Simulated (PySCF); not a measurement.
**Solver options tried on CaSe**

The same problem is solved with other solver options, one edit a run.

Method: method and basis as typed in the scripts; program: PySCF 2.14.0.

2 further runs of the same task are left out: 2 that didn't finish.

## 1. The system as given

CaSe: 2 atoms, charge 0, spin multiplicity 1.

Bond lengths: Ca1–Se2 2.642 Å.

## 2. Base script

File input.py:

```python
from pyscf import gto, scf, mp

mol = gto.M(
    atom='Ca 0 0 0; Se 0 0 2.642',
    basis='sbkjc',
    ecp={'Ca': 'sbkjc', 'Se': 'sbkjc'},
    charge=0,
    spin=0,
    verbose=3,
)
mf = scf.RHF(mol)
mf.kernel()
mp.MP2(mf).kernel()
mf.dip_moment()
print('orbital energies (hartree):', mf.mo_energy[..., max(0, mol.nelec[1]-3):mol.nelec[0]+3].round(4))
```

Launch:

```console
OMP_NUM_THREADS=1 python input.py
```

Its log is not repeated here.

It gives: E(SCF) = -9.732730 Eh, E(MP2) − E(SCF) = -0.05835 Eh, μ = 13.02 D (of the SCF density).

The bond length is a typed value, not an optimised one.

## 3. Convergence threshold 1e-16 hartree

Run 1 changes convergence threshold: default → 1e-16 hartree.

Edit input.py of step 2 so:

```diff
@@ -11,2 +11,3 @@
 mf = scf.RHF(mol)
+mf.conv_tol = 1e-16
 mf.kernel()
```

Launch:

```console
OMP_NUM_THREADS=1 python input.py
```

Log:

```text
converged SCF energy = -9.73272951471052
E(RMP2) = -9.79107876491508  E_corr = -0.058349250204561
E(SCS-RMP2) = -9.79179940687698  E_corr = -0.0590698921664666
Dipole moment(X, Y, Z, Debye):  0.00000,  0.00000, -13.02241
orbital energies (hartree): [-0.2607 -0.2551 -0.2551 -0.0586  0.0153  0.0153]
```

Wall time 0.71 s (1 thread of Arm Neoverse V2, shared host).

This run: E(SCF) = -9.732730 Eh (no change), E(MP2) − E(SCF) = -0.05835 Eh, μ = 13.02 D (of the SCF density).

## 4. Damping 0.2

Run 2 changes damping: none → 0.2.

Edit input.py of step 2 so:

```diff
@@ -11,2 +11,4 @@
 mf = scf.RHF(mol)
+mf.damp = 0.2
+mf.diis_start_cycle = 8
 mf.kernel()
```

Launch:

```console
OMP_NUM_THREADS=1 python input.py
```

Log:

```text
converged SCF energy = -9.73272951460035
E(RMP2) = -9.79108023906688  E_corr = -0.0583507244665267
E(SCS-RMP2) = -9.79180079530508  E_corr = -0.0590712807047317
Dipole moment(X, Y, Z, Debye): -0.00000,  0.00000, -13.02230
orbital energies (hartree): [-0.2607 -0.2551 -0.2551 -0.0586  0.0153  0.0153]
```

It took 0.67 s on 1 thread of Arm Neoverse V2, shared host.

Result: E(SCF) = -9.732730 Eh (no change), E(MP2) − E(SCF) = -0.05835 Eh, μ = 13.02 D (of the SCF density).

The script also starts DIIS later, which adds to the count of cycles.

## 5. Convergence threshold 1e-05 hartree

Run 3 changes convergence threshold: default → 1e-05 hartree.

Edit input.py of step 2 so:

```diff
@@ -11,2 +11,3 @@
 mf = scf.RHF(mol)
+mf.conv_tol = 1e-05
 mf.kernel()
```

Launch:

```console
OMP_NUM_THREADS=1 python input.py
```

Log:

```text
converged SCF energy = -9.73272951382257
E(RMP2) = -9.79108032551924  E_corr = -0.0583508116966708
E(SCS-RMP2) = -9.79180120564956  E_corr = -0.0590716918269931
Dipole moment(X, Y, Z, Debye): -0.00000,  0.00000, -13.02139
orbital energies (hartree): [-0.2607 -0.2551 -0.2551 -0.0586  0.0153  0.0153]
```

It took 0.67 s on 1 thread of Arm Neoverse V2, shared host.

This run: E(SCF) = -9.732730 Eh (no change), E(MP2) − E(SCF) = -0.05835 Eh, μ = 13.02 D (of the SCF density).

## 6. Second-order solver on

Run 4 changes second-order solver: off → on.

Edit input.py of step 2 so:

```diff
@@ -11,2 +11,3 @@
 mf = scf.RHF(mol)
+mf = mf.newton()
 mf.kernel()
```

Launch:

```console
OMP_NUM_THREADS=1 python input.py
```

Log:

```text
converged SCF energy = -9.73272951465438
E(RMP2) = -9.79107950867563  E_corr = -0.0583499940212512
E(SCS-RMP2) = -9.79180014244774  E_corr = -0.0590706277933636
Dipole moment(X, Y, Z, Debye):  0.00000,  0.00000, -13.02220
orbital energies (hartree): [-0.2607 -0.2551 -0.2551 -0.0586  0.0153  0.0153]
```

Wall time 0.66 s (1 thread of Arm Neoverse V2, shared host).

Outcome: E(SCF) = -9.732730 Eh (no change), E(MP2) − E(SCF) = -0.05835 Eh, μ = 13.02 D (of the SCF density).

## 7. Level shift 0.5 hartree

Run 5 changes level shift: none → 0.5 hartree.

Edit input.py of step 2 so:

```diff
@@ -11,2 +11,3 @@
 mf = scf.RHF(mol)
+mf.level_shift = 0.5
 mf.kernel()
```

Launch:

```console
OMP_NUM_THREADS=1 python input.py
```

Log:

```text
converged SCF energy = -9.73272951422935
E(RMP2) = -9.79107604812559  E_corr = -0.0583465338962379
E(SCS-RMP2) = -9.79179686209203  E_corr = -0.0590673478626802
Dipole moment(X, Y, Z, Debye):  0.00000,  0.00000, -13.02258
orbital energies (hartree): [-0.2607 -0.2551 -0.2551 -0.0586  0.0153  0.0153]
```

It took 0.71 s on 1 thread of Arm Neoverse V2, shared host.

This run: E(SCF) = -9.732730 Eh (no change), E(MP2) − E(SCF) = -0.05835 Eh, μ = 13.02 D (of the SCF density).

## 8. Comparison

```csv
run,E(SCF) (hartree),from base (eV),SCF dipole (D),after the SCF
base,-9.732730,0,13.02,MP2 correlation -1.588 eV
convergence threshold 1e-16 hartree,-9.732730,0.0000,13.02,MP2 correlation -1.588 eV
damping 0.2,-9.732730,0.0000,13.02,MP2 correlation -1.588 eV
convergence threshold 1e-05 hartree,-9.732730,0.0000,13.02,MP2 correlation -1.588 eV
second-order solver on,-9.732730,0.0000,13.02,MP2 correlation -1.588 eV
level shift 0.5 hartree,-9.732730,0.0000,13.02,MP2 correlation -1.588 eV
```

Wall time on 1 thread of Arm Neoverse V2, shared host, start-up included: base 0.75 s; convergence threshold 1e-16 hartree 0.71 s; damping 0.2 0.67 s; convergence threshold 1e-05 hartree 0.67 s; second-order solver on 0.66 s; level shift 0.5 hartree 0.71 s.

What this shows: The SCF energy stays the same, to the digits that matter, with convergence threshold 1e-16 hartree or damping 0.2 or convergence threshold 1e-05 hartree or second-order solver on or level shift 0.5 hartree.
